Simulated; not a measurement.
# Nb2Te6Mo: properties of a relaxed candidate, part 2 of 3

This session takes a relaxed cell of Nb2Te6Mo and sets out to see whether it has a gap, which orbitals make up the states near it and how charge is shared, tighten the relaxation and compute its phonons.

DFT PBE, scalar-relativistic, plane waves, PAW. Earlier steps stand in the parts before.

## Step 4: Tight relaxation for the response runs, on the response runs' mesh and smearing

Input file input.yaml:

```yaml
crystal:
  lattice:
    - [3.6310235042, -2.89e-08, 0.0]
    - [-1.8155117271, 3.1445586108, 0.0]
    - [0.0, 0.0, 22.70562]
  atoms:
    - { symbol: Nb, position: [0.0, 0.0, 0.837038] }
    - { symbol: Nb, position: [0.0, 0.0, 0.162962] }
    - { symbol: Te, position: [0.6666666667, 0.3333333333, 0.081011] }
    - { symbol: Te, position: [0.6666666667, 0.3333333333, 0.420671] }
    - { symbol: Te, position: [0.6666666667, 0.3333333333, 0.754564] }
    - { symbol: Te, position: [0.3333333333, 0.6666666667, 0.918989] }
    - { symbol: Te, position: [0.3333333333, 0.6666666667, 0.245436] }
    - { symbol: Te, position: [0.3333333333, 0.6666666667, 0.579329] }
    - { symbol: Mo, position: [0.0, 0.0, 0.5] }
basis:
  ecutwfc: 420
kpoints:
  mp_grid: { grid: [12, 12, 2] }
hamiltonian:
  xc: pbe
scf:
  occupations: { method: fermi_dirac, width: 0.15 }
output:
  forces: true
  stress: true
  eigenvalues: true
relax:
  adjacent_minimum: "off"
  f_tol: 0.001
  max_steps: 60
  cell: { stress_tol: 0.01 }
```

The run is started by

```console
$ dft run input.yaml --threads 4 --pin off --max-ram 8192MiB --backend cpu --events-out ev --progress --plain --runs-dir out
```

What it wrote:

```text
Warning: RAYON_NUM_THREADS=4 ignored (pool sized by the plan → 4); use --threads N
band count auto-derived: 84 (N_el = 136.0; filled up to band 68; 82 by the electrons, moments and atoms)
Engine: dft, aarch64-unknown-linux-gnu
Pseudopotentials: kind: paw
Pseudopotential: Nb, paw, valence charge 13, recommended cutoff 420 eV (normal), Nb.paw
Pseudopotential: Te, paw, valence charge 16, recommended cutoff 420 eV (normal), Te.paw
Pseudopotential: Mo, paw, valence charge 14, recommended cutoff 420 eV (normal), Mo.paw
Functional definition: PBE
  parameter kappa = 0.804
  parameter beta = 0.06672455060314922
  exchange = pbe_x(kappa = kappa, mu = beta*pi^2/3)
  correlation = pbe_c(beta = beta)
Crystal: 9 atoms, lattice volume = 259.252 Å³
Basis set: ecut = 420 eV, 4995 PW (Γ), exchange–correlation on 50×50×320 points (8 copies of the dense FFT grid, shifted against one another)
Bands: 84, of which v1, the nominal top of the filled ones, is band 68 counted from 1 (67 counted from 0)
Symmetry: 12 space group operations
Space group: P-3m1 (ITA 164), of the structure as read, at distance tolerance 6.4e-5 Å
k-points: 38 of 288
Non-local potential: Nb, projectors of the file, l = 0: 3, l = 1: 2, l = 2: 2, l = 3: 1
Non-local potential: Te, projectors of the file, l = 0: 2, l = 1: 2, l = 2: 2, l = 3: 2
Non-local potential: Mo, projectors of the file, l = 0: 3, l = 1: 2, l = 2: 2, l = 3: 1
PAW form: soft (Blöchl's): semilocal exchange-correlation on the pseudo side does not see the compensation charge
PAW one-centre angular grid: Nb, 590 points (default); XC on 64 Gauss nodes
PAW one-centre angular grid: Te, 590 points (default); XC on 64 Gauss nodes
PAW one-centre angular grid: Mo, 590 points (default); XC on 64 Gauss nodes
Initial density: superposition of atomic densities (neutral atoms: chi_scale 0, normalization atom), corrected by the library's trained network
Initial wavefunctions: pseudopotential atomic-orbital guess
Functional: x = pbe(κ = 0.804, μ = 0.2195149727645171), c = pbe(β = 0.06672455060314922)
SCF iter   1: F=—  HF=-55943.319798 eV  |F-HF|=—  |Δ(HF+E_count)|=         —  Δρ=3.42e-3  dr2=9.97e-2  ethr=1.77e-3  ⟨swp⟩=7.1  Hψ=12146  notcnv=0
preconditioner: auto → LDOS  [metal: Δε(μ)=0.012 eV  Ē_g=7.245 eV  σ=0.150 eV  W_gap=0.02  n_scr=82 (ndim 8)  ℏωp=16.6 eV  f_vac=0.085  D(μ)=5.70/eV (n_scr^D=14)  β→1.0]
SCF iter   2: F=—  HF=-55943.317992 eV  |F-HF|=—  |Δ(HF+E_count)|=   1.81e-3  Δρ=1.25e-3  dr2=8.53e-3  ethr=7.33e-5  ⟨swp⟩=2.0  Hψ=4304  notcnv=0
SCF iter   3: F=—  HF=-55943.317322 eV  |F-HF|=—  |Δ(HF+E_count)|=   6.69e-4  Δρ=4.89e-4  dr2=2.53e-3  ethr=6.27e-6  ⟨swp⟩=2.0  Hψ=5444  notcnv=0
SCF iter   4: F=—  HF=-55943.317156 eV  |F-HF|=—  |Δ(HF+E_count)|=   1.66e-4  Δρ=1.48e-4  dr2=1.49e-4  ethr=1.86e-6  ⟨swp⟩=1.7  Hψ=3236  notcnv=0
SCF iter   5: F=—  HF=-55943.317139 eV  |F-HF|=—  |Δ(HF+E_count)|=   1.73e-5  Δρ=3.03e-5  dr2=4.26e-6  ethr=1.10e-7  ⟨swp⟩=2.0  Hψ=3632  notcnv=0
SCF iter   6: F=—  HF=-55943.317189 eV  |F-HF|=—  |Δ(HF+E_count)|=   5.05e-5  Δρ=9.71e-6  dr2=3.86e-7  ethr=3.13e-9  ⟨swp⟩=2.0  Hψ=5777  notcnv=0
SCF iter   7: F=-55943.317189 eV  HF=-55943.317189 eV  |F-HF|=2.89e-8  |Δ(HF+E_count)|=   3.28e-8  Δρ=3.37e-6  dr2=4.53e-8  ethr=7.35e-11  ⟨swp⟩=7.7  Hψ=12885  notcnv=0
SCF 1 converged in 7 iterations: F = -55943.317189 eV  dr2 = 4.53e-8
relax step   1: F+E_penalty+E_count = -55943.31718942 eV  Δ(F+E_penalty+E_count) = +0.000e0 eV  max|allowed force component| = 7.020e-2 eV/Å  Δτ_max = 0.0000 Å  P = +0.108 GPa  Ω = 259.252 Å³  (7 SCF iters, dr2 threshold 1.00e-7 eV, accepted)
Crystal: 9 atoms, lattice volume = 257.595 Å³
Basis set: ecut = 420 eV, 4983 PW (Γ), exchange–correlation on 50×50×320 points (8 copies of the dense FFT grid, shifted against one another)
Initial density: handed on by an earlier stage of this run
Initial wavefunctions: those handed on with the density
iter 1 solved again at ethr=4.06e-5 eV; its pass at ethr=3.10e-3 eV (dr2=5.52e-2 eV) is discarded
SCF iter   1: F=—  HF=-55943.321141 eV  |F-HF|=—  |Δ(HF+E_count)|=         —  Δρ=2.52e-3  dr2=5.77e-2  ethr=4.06e-5  ⟨swp⟩=1.6  Hψ=11829  notcnv=0
preconditioner: auto → LDOS  [metal: Δε(μ)=0.015 eV  Ē_g=7.240 eV  σ=0.150 eV  W_gap=0.03  n_scr=82 (ndim 8)  ℏωp=16.7 eV  f_vac=0.078  D(μ)=5.64/eV (n_scr^D=14)  β→1.0]
SCF iter   2: F=—  HF=-55943.317199 eV  |F-HF|=—  |Δ(HF+E_count)|=   3.94e-3  Δρ=1.09e-3  dr2=5.66e-3  ethr=4.06e-5  ⟨swp⟩=2.0  Hψ=5130  notcnv=0
SCF iter   3: F=—  HF=-55943.316322 eV  |F-HF|=—  |Δ(HF+E_count)|=   8.77e-4  Δρ=5.71e-4  dr2=1.68e-3  ethr=4.16e-6  ⟨swp⟩=2.0  Hψ=5276  notcnv=0
SCF iter   4: F=—  HF=-55943.315907 eV  |F-HF|=—  |Δ(HF+E_count)|=   4.15e-4  Δρ=1.28e-4  dr2=9.34e-5  ethr=1.23e-6  ⟨swp⟩=2.0  Hψ=5141  notcnv=0
SCF iter   5: F=—  HF=-55943.315955 eV  |F-HF|=—  |Δ(HF+E_count)|=   4.80e-5  Δρ=2.63e-5  dr2=3.10e-6  ethr=6.87e-8  ⟨swp⟩=2.0  Hψ=5170  notcnv=0
SCF iter   6: F=-55943.315954 eV  HF=-55943.315954 eV  |F-HF|=1.89e-8  |Δ(HF+E_count)|=   6.07e-7  Δρ=5.71e-6  dr2=9.07e-8  ethr=2.26e-10  ⟨swp⟩=8.5  Hψ=13854  notcnv=0
SCF 2 converged in 6 iterations: F = -55943.315954 eV  dr2 = 9.07e-8
relax step   2: F+E_penalty+E_count = -55943.31595412 eV  Δ(F+E_penalty+E_count) = +1.235e-3 eV  max|allowed force component| = 1.249e-1 eV/Å  Δτ_max = 0.0493 Å  P = -0.229 GPa  Ω = 257.595 Å³  energy of the carried Pulay correction = +2.651e-4 eV  (6 SCF iters, dr2 threshold 3.08e-7 eV, rejected (line search))
Crystal: 9 atoms, lattice volume = 258.804 Å³
iter 1 solved again at ethr=2.92e-5 eV; its pass at ethr=3.10e-3 eV (dr2=3.97e-2 eV) is discarded
SCF iter   1: F=—  HF=-55943.320121 eV  |F-HF|=—  |Δ(HF+E_count)|=         —  Δρ=1.38e-3  dr2=3.93e-2  ethr=2.92e-5  ⟨swp⟩=1.1  Hψ=10935  notcnv=0
preconditioner: auto → LDOS  [metal: Δε(μ)=0.014 eV  Ē_g=7.248 eV  σ=0.150 eV  W_gap=0.02  n_scr=82 (ndim 8)  ℏωp=16.6 eV  f_vac=0.085  D(μ)=5.75/eV (n_scr^D=20)  β→1.0]
SCF iter   2: F=—  HF=-55943.318915 eV  |F-HF|=—  |Δ(HF+E_count)|=   1.21e-3  Δρ=5.89e-4  dr2=1.70e-3  ethr=2.89e-5  ⟨swp⟩=1.1  Hψ=3195  notcnv=0
SCF iter   3: F=—  HF=-55943.318650 eV  |F-HF|=—  |Δ(HF+E_count)|=   2.64e-4  Δρ=3.17e-4  dr2=5.42e-4  ethr=1.25e-6  ⟨swp⟩=2.0  Hψ=5524  notcnv=0
SCF iter   4: F=—  HF=-55943.318532 eV  |F-HF|=—  |Δ(HF+E_count)|=   1.19e-4  Δρ=6.31e-5  dr2=2.66e-5  ethr=3.98e-7  ⟨swp⟩=2.0  Hψ=5099  notcnv=0
SCF iter   5: F=—  HF=-55943.318528 eV  |F-HF|=—  |Δ(HF+E_count)|=   3.23e-6  Δρ=1.05e-5  dr2=3.87e-7  ethr=1.96e-8  ⟨swp⟩=2.0  Hψ=5093  notcnv=0
SCF iter   6: F=—  HF=-55943.318594 eV  |F-HF|=—  |Δ(HF+E_count)|=   6.52e-5  Δρ=2.53e-6  dr2=1.81e-8  ethr=2.85e-10  ⟨swp⟩=2.1  Hψ=5850  notcnv=0
SCF iter   7: F=—  HF=-55943.318594 eV  |F-HF|=—  |Δ(HF+E_count)|=   2.10e-9  Δρ=7.36e-7  dr2=1.86e-9  ethr=1.33e-11  ⟨swp⟩=2.0  Hψ=5732  notcnv=0
SCF iter   8: F=—  HF=-55943.318594 eV  |F-HF|=—  |Δ(HF+E_count)|=  2.84e-10  Δρ=1.95e-7  dr2=1.61e-10  ethr=1.37e-12  ⟨swp⟩=2.0  Hψ=5676  notcnv=0
SCF iter   9: F=—  HF=-55943.318594 eV  |F-HF|=—  |Δ(HF+E_count)|=  2.18e-11  Δρ=4.11e-8  dr2=6.94e-12  ethr=1.00e-12  ⟨swp⟩=1.0  Hψ=3192  notcnv=0
SCF iter  10: F=-55943.318594 eV  HF=-55943.318594 eV  |F-HF|=2.18e-11  |Δ(HF+E_count)|=    0.00e0  Δρ=1.35e-8  dr2=4.98e-13  ethr=1.00e-12  ⟨swp⟩=7.0  Hψ=12281  notcnv=0
SCF 3 converged in 10 iterations: F = -55943.318594 eV  dr2 = 4.98e-13
relax step   3: F+E_penalty+E_count = -55943.31859365 eV  Δ(F+E_penalty+E_count) = -1.404e-3 eV  max|allowed force component| = 7.101e-3 eV/Å  Δτ_max = 0.0239 Å  P = -0.005 GPa  Ω = 258.804 Å³  energy of the carried Pulay correction = +7.144e-5 eV  (10 SCF iters, accepted)
[... 12 lines left out ...]
relax step   4: F+E_penalty+E_count = -55943.31890307 eV  Δ(F+E_penalty+E_count) = -3.094e-4 eV  max|allowed force component| = 6.552e-3 eV/Å  Δτ_max = 0.0273 Å  P = -0.014 GPa  Ω = 258.858 Å³  energy of the carried Pulay correction = +6.294e-5 eV  (7 SCF iters, dr2 threshold 3.15e-9 eV, accepted)
[... 11 lines left out ...]
relax step   5: F+E_penalty+E_count = -55943.31896340 eV  Δ(F+E_penalty+E_count) = -6.033e-5 eV  max|allowed force component| = 2.426e-3 eV/Å  Δτ_max = 0.0193 Å  P = -0.002 GPa  Ω = 258.999 Å³  energy of the carried Pulay correction = +4.032e-5 eV  (7 SCF iters, dr2 threshold 2.68e-9 eV, accepted)
[... 11 lines left out ...]
relax step   6: F+E_penalty+E_count = -55943.31895603 eV  Δ(F+E_penalty+E_count) = +7.367e-6 eV  max|allowed force component| = 2.612e-4 eV/Å  Δτ_max = 0.0034 Å  P = +0.000 GPa  Ω = 259.065 Å³  energy of the carried Pulay correction = +2.977e-5 eV  (7 SCF iters, dr2 threshold 3.68e-10 eV, accepted)
Initial wavefunctions: pseudopotential atomic-orbital guess (no wavefunctions were taken with the density)
iter 1 solved again at ethr=2.24e-7 eV; its pass at ethr=3.10e-3 eV (dr2=3.05e-4 eV) is discarded
SCF iter   1: F=—  HF=-55943.318703 eV  |F-HF|=—  |Δ(HF+E_count)|=         —  Δρ=4.69e-5  dr2=1.20e-7  ethr=2.24e-7  ⟨swp⟩=4.0  Hψ=20357  notcnv=0
eigensolver tolerance schedule: the retry pair's looser diagonalisation over-reported the residual by 2536.49 of it (diagonalisation noise at 0.23 of the residual, at the tolerance the schedule requests for it); recorded, not acted on — ethr = c·dr2/N_el stays at c = 1.0e-1
preconditioner: auto → LDOS  [metal: Δε(μ)=0.024 eV  Ē_g=7.248 eV  σ=0.150 eV  W_gap=0.04  n_scr=82 (ndim 8)  ℏωp=16.6 eV  f_vac=0.086  D(μ)=5.67/eV (n_scr^D=14)  β→1.0]
SCF iter   2: F=—  HF=-55943.318936 eV  |F-HF|=—  |Δ(HF+E_count)|=   2.33e-4  Δρ=7.51e-7  dr2=1.66e-9  ethr=8.85e-11  ⟨swp⟩=2.9  Hψ=6505  notcnv=0
SCF iter   3: F=—  HF=-55943.318936 eV  |F-HF|=—  |Δ(HF+E_count)|=   6.66e-9  Δρ=4.66e-7  dr2=1.13e-9  ethr=1.22e-12  ⟨swp⟩=2.9  Hψ=6255  notcnv=0
SCF iter   4: F=—  HF=-55943.318936 eV  |F-HF|=—  |Δ(HF+E_count)|=  1.89e-10  Δρ=1.53e-7  dr2=8.67e-11  ethr=1.00e-12  ⟨swp⟩=2.0  Hψ=5572  notcnv=0
SCF iter   5: F=—  HF=-55943.318936 eV  |F-HF|=—  |Δ(HF+E_count)|=  1.46e-11  Δρ=4.43e-8  dr2=1.23e-11  ethr=1.00e-12  ⟨swp⟩=1.0  Hψ=3192  notcnv=0
SCF iter   6: F=-55943.318936 eV  HF=-55943.318936 eV  |F-HF|=1.46e-11  |Δ(HF+E_count)|=    0.00e0  Δρ=7.29e-9  dr2=2.32e-13  ethr=1.00e-12  ⟨swp⟩=8.0  Hψ=14276  notcnv=0
SCF 7 converged in 6 iterations: F = -55943.318936 eV  dr2 = 2.32e-13
relax step   7: F+E_penalty+E_count = -55943.31893578 eV  Δ(F+E_penalty+E_count) = +2.025e-5 eV  max|allowed force component| = 2.575e-4 eV/Å  Δτ_max = 0.0000 Å  P = +0.000 GPa  Ω = 259.065 Å³  stress off target by 1.77e-3 GPa  SCF on the basis re-selected at this cell (its energy is not comparable with the rows above)  (6 SCF iters)
basis re-selected at this cell: Δ(F+E_penalty+E_count) = +2.025e-5 eV, ΔP = +0.000 GPa vs the last step (what re-selecting the basis moved, of the pressure what is left beyond the Pulay correction that the steps carried, after the strain that the cell walked since its last selection, with what the two solves' SCF thresholds leave and, on support functions, any second-order correction that the steps lacked; it is no measure of the basis error at this ecutwfc). This SCF's stress stands 1.77e-3 GPa from its target on what of the cell is left free (relax.cell.stress_tol is 1.00e-2 GPa) and its largest allowed force component is 2.58e-4 eV/Å (relax.f_tol is 1.00e-3 eV/Å): within both
SCF converged after 6 iterations
Free energy (F): -55943.318936 eV
Harris-Foulkes:  -55943.318936 eV  (|F-HF|=1.46e-11)
Internal energy: -55942.898541 eV  (E = F + TS)
E sigma→0 (E₀):  -55943.108739 eV
Entropy (-TS):   -0.420394 eV (-46.710 meV/atom)
Fermi energy:    10.579531 eV
--- Per-component energies (eV) ---
  E_band       = -1948.908251
  E_kinetic    = 2309.637069
  E_local      = -12508.918804  (includes V_loc(G=0)·N_el)
  E_nonlocal   = -1476.635816
  E_hartree    = 6822.726787
  E_xc         = -1278.414925
  E_vxc        = -1277.350828  (∫ρ·V_xc dr)
  E_paw        = -37324.049570  (= ΣΔE_a)
  E_vpaw       = -2641.092221  (= ΣTr[D̂ρ^β])
  E_aug_tail   = -0.001215  (compensation charges beyond the density's cutoff)
  E_ewald      = -12487.242067
  E_smearing   = -0.420394  (= −TS)
  E_closure    = -0.000000  (closes the sum)
  Σ components = -55943.318936   (vs F -55943.318936, Δ=0.00e0)
--- Forces (eV/Å), atoms counted from 1 ---
  atom   1  Nb    -0.00000000     0.00000000    -0.00008301
  atom   2  Nb     0.00000000    -0.00000000     0.00008301
  atom   3  Te     0.00000000    -0.00000000     0.00012490
  atom   4  Te     0.00000000    -0.00000000     0.00023482
  atom   5  Te     0.00000000    -0.00000000     0.00025751
  atom   6  Te    -0.00000000     0.00000000    -0.00012490
  atom   7  Te    -0.00000000     0.00000000    -0.00025751
  atom   8  Te    -0.00000000     0.00000000    -0.00023482
  atom   9  Mo     0.00000000     0.00000000     0.00000000
  max |Σ_I F_I| component: 2.31e-18 eV/Å
--- Stress (GPa, compression-positive) ---
       -0.000800       0.000000      -0.000000
        0.000000      -0.000800       0.000000
       -0.000000       0.000000       0.001774
  P = ⅓ Tr σ = 0.0001 GPa (0.001 kbar)
--- Band table (eV; the first three rows and the last of 38) ---
  k-point 0: bands = ["-50.7712", "-44.7274", "-44.7274", "-26.5348", "-26.5348", "-26.5256", "-26.5256", "-26.4642", "-26.4642", "-26.4582", "-26.4582", "-26.4332", "-26.4321", "-26.1813", "-26.1813", "-26.1813", "-26.1813", "-26.1790", "-26.1790", "-26.1790", "-26.1790", "-26.1321", "-26.1321", "-26.1319", "-26.1319", "-26.1295", "-26.1295", "-26.1295", "-26.1295", "-26.1126", "-26.1121", "-26.1094", "-26.1094", "-24.8281", "-24.8281", "-24.8251", "-20.7748", "-20.7748", "-20.7615", "-20.7615", "-20.7615", "-20.7615", "-2.2930", "-1.9899", "-1.9254", "-1.4640", "-1.2505", "-1.1290", "5.1145", "5.5500", "5.7228", "7.9649", "7.9714", "7.9714", "7.9752", "8.6948", "8.6948", "8.7004", "8.7004", "9.2268", "9.6385", "9.7935", "9.7935", "10.2916", "10.5885", "10.7284", "10.7284", "10.7295", "10.7295", "11.5661", "11.5661", "11.7946", "11.7946", "11.8368", "11.8368", "13.9047", "13.9047", "14.3105", "14.3105", "14.3793", "14.3793", "15.4510", "16.0514", "16.1727"]
  k-point 1: bands = ["-50.7712", "-44.7274", "-44.7274", "-26.5348", "-26.5348", "-26.5256", "-26.5256", "-26.4642", "-26.4642", "-26.4582", "-26.4582", "-26.4332", "-26.4321", "-26.1813", "-26.1813", "-26.1813", "-26.1813", "-26.1790", "-26.1790", "-26.1790", "-26.1790", "-26.1321", "-26.1321", "-26.1319", "-26.1319", "-26.1295", "-26.1295", "-26.1295", "-26.1295", "-26.1126", "-26.1121", "-26.1094", "-26.1094", "-24.8281", "-24.8281", "-24.8251", "-20.7748", "-20.7748", "-20.7615", "-20.7615", "-20.7615", "-20.7615", "-2.2926", "-1.9997", "-1.9129", "-1.4754", "-1.2319", "-1.1393", "5.1836", "5.3547", "5.8804", "7.6009", "7.9714", "7.9714", "8.6752", "8.6948", "8.6948", "8.7004", "8.7004", "8.7053", "9.7935", "9.7935", "9.8381", "10.2440", "10.5905", "10.7284", "10.7284", "10.7295", "10.7295", "11.5659", "11.5659", "11.7972", "11.7972", "11.8345", "11.8345", "13.9054", "13.9054", "14.3061", "14.3061", "14.3831", "14.3831", "15.6472", "15.7915", "16.1839"]
  k-point 2: bands = ["-50.7708", "-44.7267", "-44.7267", "-26.5342", "-26.5336", "-26.5263", "-26.5246", "-26.4649", "-26.4646", "-26.4593", "-26.4581", "-26.4328", "-26.4316", "-26.1811", "-26.1811", "-26.1803", "-26.1803", "-26.1792", "-26.1792", "-26.1780", "-26.1780", "-26.1325", "-26.1323", "-26.1323", "-26.1321", "-26.1298", "-26.1298", "-26.1295", "-26.1295", "-26.1121", "-26.1117", "-26.1089", "-26.1089", "-24.8349", "-24.8293", "-24.8218", "-20.7724", "-20.7724", "-20.7714", "-20.7714", "-20.7638", "-20.7638", "-2.2029", "-1.8994", "-1.8355", "-1.4089", "-1.1950", "-1.0767", "5.2258", "5.6567", "5.8286", "7.4939", "7.7429", "8.0055", "8.0950", "8.5904", "8.7272", "8.7349", "8.8037", "9.3864", "9.5384", "9.6573", "9.6894", "10.1197", "10.2103", "10.4352", "10.4883", "10.4979", "10.6140", "11.3467", "11.6359", "11.6804", "11.7801", "11.9712", "12.0099", "13.3479", "13.7674", "13.7948", "13.8571", "14.1833", "14.2764", "15.7465", "16.4043", "16.5271"]
  k-point 37: bands = ["-50.7646", "-44.7153", "-44.7153", "-26.5348", "-26.5184", "-26.5184", "-26.5172", "-26.4720", "-26.4719", "-26.4719", "-26.4603", "-26.4252", "-26.4252", "-26.1761", "-26.1761", "-26.1715", "-26.1715", "-26.1707", "-26.1707", "-26.1705", "-26.1705", "-26.1372", "-26.1372", "-26.1365", "-26.1361", "-26.1348", "-26.1348", "-26.1319", "-26.1318", "-26.1042", "-26.1042", "-26.1014", "-26.1014", "-24.8954", "-24.8954", "-24.7705", "-20.8674", "-20.8674", "-20.8672", "-20.8672", "-20.7243", "-20.7243", "-0.2087", "-0.2087", "0.0863", "0.0863", "0.0902", "0.0902", "5.8474", "6.0119", "6.0119", "6.1853", "6.2715", "6.3669", "6.3669", "6.3735", "6.3735", "7.1939", "7.4567", "7.5662", "7.6267", "7.6267", "7.9304", "7.9304", "7.9700", "7.9700", "10.8599", "10.8599", "10.9339", "11.4950", "11.4950", "11.6559", "11.6559", "12.0018", "12.0133", "12.8260", "12.8260", "13.5061", "13.5061", "13.9238", "13.9238", "14.6979", "14.8236", "16.2275"]
--- Relaxed structure (6 steps of the walk, 5 accepted, 1 SCFs on fresh bases) ---
  F+E_penalty+E_count = -55943.31893578 eV   max|allowed force component| = 2.575e-4 eV/Å   (the final SCF, on the basis selected at the relaxed cell)
  cell:  # Å, volume = 259.0654 Å³
    - [3.625306851398018, -2.8838282279264937e-8, 3.509501923221394e-33]
    - [-1.812653400724324, 3.1396078442436015, -1.501474452254222e-33]
    - [2.1945717789738701e-32, 1.8288098158115594e-33, 22.760886973331214]
  atoms:
    - { symbol: Nb, position: [4.036999084439934e-34, -4.1057792786234855e-34, 0.833967563322616] }
    - { symbol: Nb, position: [-4.440131504687131e-34, 7.582081375095879e-34, 0.16603243667738393] }
    - { symbol: Te, position: [0.6666666666666666, 0.33333333333333337, 0.08373135322299152] }
    - { symbol: Te, position: [0.6666666666666666, 0.33333333333333337, 0.4206541989892679] }
    - { symbol: Te, position: [0.6666666666666666, 0.33333333333333337, 0.7515133258265946] }
    - { symbol: Te, position: [0.3333333333333334, 0.6666666666666666, 0.9162686467770087] }
    - { symbol: Te, position: [0.3333333333333334, 0.6666666666666666, 0.2484866741734057] }
    - { symbol: Te, position: [0.3333333333333334, 0.6666666666666666, 0.5793458010107322] }
    - { symbol: Mo, position: [-6.938896995608975e-36, 2.886521645348323e-34, 0.5000000000000001] }
```

It took 97 s on 4 threads of Arm Neoverse V1, shared host; peak memory 1.2 GiB.

Step by step:

| step | E - E(step 1) (eV/cell) | largest force component (eV/Å) | pressure (GPa) | volume (Å³) |
| --- | --- | --- | --- | --- |
| 1 | 0.0000 | 0.0702 | 0.11 | 259.25 |
| 2 | 0.0012 | 0.1249 | -0.23 | 257.59 |
| 3 | -0.0014 | 0.0071 | -0.01 | 258.80 |
| 4 | -0.0017 | 0.0066 | -0.01 | 258.86 |
| 5 | -0.0018 | 0.0024 | 0.00 | 259.00 |
| 6 | -0.0018 | 0.0003 | 0.00 | 259.07 |
| 7 | -0.0017 | 0.0003 | 0.00 | 259.07 |

Step 1 is the start. Step 7 repeats the geometry before it on a plane-wave basis chosen anew for that cell, so its energy need not be comparable with the rows above. Step 2 was tried and not accepted.

|  | before | after | change |
| --- | --- | --- | --- |
| a (Å) | 3.631 | 3.625 | -0.2 % |
| b (Å) | 3.631 | 3.625 | -0.2 % |
| c (Å) | 22.706 | 22.761 | +0.2 % |
| volume (Å³/atom) | 28.81 | 28.79 | -0.1 % |
| shortest distance (Å) | 2.764 | 2.765 | 0.0 % |
| space group (0.01 Å) | P-3m1 | P-3m1 | same |

Forces and stress were held to the start's 12 operations: a distortion of lower symmetry was not tested.

(Continued in part 3 of 3.)
